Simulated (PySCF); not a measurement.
**TPSS/cc-pVTZ run of GaCl (SMILES [Cl][Ga])**

Aim: the vertical singlet–triplet gap of GaCl at TPSS/cc-pVTZ, from 2 runs. The job is set up through a Python script.

The calculation is run with PySCF 2.14.0.

4 further runs of the same task are left out: 4 set aside as unsound or not needed.

## 1. The system as given

The species is GaCl (2 atoms), meant as a singlet with charge 0. SMILES: `[Cl][Ga]`. The coordinates come from a PBE0-D4/def2-TZVP relaxation.

Bond lengths: Cl1–Ga2 2.216 Å.

## 2. The energy at TPSS/cc-pVTZ

Contents of input.py:

```python
from pyscf import gto, dft

mol = gto.M(
    atom='''
Cl     0.000000     0.000000    -0.044522
Ga     0.000000     0.000000     4.142582
''',
    max_memory=1860,
    verbose=4,
    basis='cc-pvtz',
    unit='bohr',
    charge=0,
)

ks = dft.RKS(mol, xc='tpss')
ks.conv_tol = 1e-10
ks.grids.level = 5
ks.kernel()
if not ks.converged:
    ks = ks.newton().run(ks.mo_coeff, ks.mo_occ)

e_tot = ks.e_tot
print('Final energy', e_tot)
```

Run with:

```
OMP_NUM_THREADS=1 python input.py
```

Log:

```text
PySCF version 2.14.0

[INPUT] num. atoms = 2
[INPUT] num. electrons = 48
[INPUT] charge = 0
[INPUT] spin (= nelec alpha-beta = 2S) = 0
[INPUT] symmetry False subgroup None
[INPUT] Mole.unit = bohr
[INPUT] Symbol           X                Y                Z      unit          X                Y                Z       unit  Magmom
[INPUT]  1 Cl     0.000000000000   0.000000000000  -0.023560027785 AA    0.000000000000   0.000000000000  -0.044522000000 Bohr   0.0
[INPUT]  2 Ga     0.000000000000   0.000000000000   2.192159988767 AA    0.000000000000   0.000000000000   4.142582000000 Bohr   0.0

nuclear repulsion = 125.862648742424
number of shells = 19
number of NR pGTOs = 170
number of NR cGTOs = 77
basis = cc-pvtz
ecp = {}

[... 54 lines left out ...]
converged SCF energy = -2385.18515228892
Final energy -2385.1851522889215
```

Run time: 12 s. Hardware: 1 thread of Arm Neoverse V1, shared host; peak memory 0.39 GiB.

## 3. The triplet at the same level

Contents of geometry.xyz:

```xyz
2
ClGa
Cl     0.000000     0.000000    -0.023560
Ga     0.000000     0.000000     2.192160
```

Contents of run.py:

```python
from pyscf import gto, dft

molecule = gto.M(
    atom='geometry.xyz',
    basis='cc-pvtz',
    verbose=4,
    spin=2,
    max_memory=1860,
)

calc0 = dft.UKS(molecule)
calc0.xc = 'tpss'
calc0.conv_tol = 1e-10
calc0.grids.level = 5
calc0.kernel()
if not calc0.converged:
    calc0 = calc0.newton().run(calc0.mo_coeff, calc0.mo_occ)

e_tot = calc0.e_tot
print('E(%s) = %.9f' % ('TPSS', e_tot))
```

Run with:

```
OMP_NUM_THREADS=1 python run.py
```

Log:

```text
PySCF version 2.14.0

[INPUT] num. atoms = 2
[INPUT] num. electrons = 48
[INPUT] charge = 0
[INPUT] spin (= nelec alpha-beta = 2S) = 2
[INPUT] symmetry False subgroup None
[INPUT] Mole.unit = angstrom
[INPUT] Symbol           X                Y                Z      unit          X                Y                Z       unit  Magmom
[INPUT]  1 Cl     0.000000000000   0.000000000000  -0.023560000000 AA    0.000000000000   0.000000000000  -0.044521947495 Bohr   0.0
[INPUT]  2 Ga     0.000000000000   0.000000000000   2.192160000000 AA    0.000000000000   0.000000000000   4.142582021227 Bohr   0.0

nuclear repulsion = 125.862649682649
number of shells = 19
number of NR pGTOs = 170
number of NR cGTOs = 77
basis = cc-pvtz
ecp = {}

[... 37 lines left out ...]
[... the frontier-level lines of each cycle are left out ...]
[... 11 lines left out ...]
[... 11 lines left out ...]
[... 11 lines left out ...]
[... 11 lines left out ...]
[... 5 lines left out ...]

cycle= 10 E= -2385.05907756446  delta_E= -2.84e-09  |g|= 3.13e-05  |ddm|= 0.000139


cycle= 11 E= -2385.05907756536  delta_E= -8.95e-10  |g|= 3.75e-06  |ddm|= 4.81e-05


cycle= 12 E= -2385.05907756536  delta_E= -8.19e-12  |g|= 2.77e-07  |ddm|= 5.25e-06


Extra cycle  E= -2385.05907756536  delta_E= 2.73e-12  |g|= 5.34e-07  |ddm|= 1.16e-06
converged SCF energy = -2385.05907756536  <S^2> = 2.0033031  2S+1 = 3.0022013
E(TPSS) = -2385.059077565
```

It took 26 s on 1 thread of Arm Neoverse V1, shared host; peak memory 0.4 GiB.

## 4. What came out

Level: TPSS/cc-pVTZ.

| quantity | value |
| --- | --- |
| singlet: total energy | -2385.18515 Eh |
| singlet: dipole moment | 2.19 D |
| singlet: HOMO energy | -6.57 eV |
| singlet: LUMO energy | -2.33 eV |
| singlet: HOMO–LUMO gap | 4.24 eV |
| triplet: total energy | -2385.05908 Eh |
| triplet: dipole moment | 1.58 D |
| triplet: HOMO energy (highest over α and β) | -3.40 eV |
| triplet: ⟨S²⟩ | 2.003 |
| vertical energy of the triplet above the singlet | 3.431 eV |

**Reading.** At this shape the triplet lies 3.43 eV (331 kJ/mol) above the singlet.
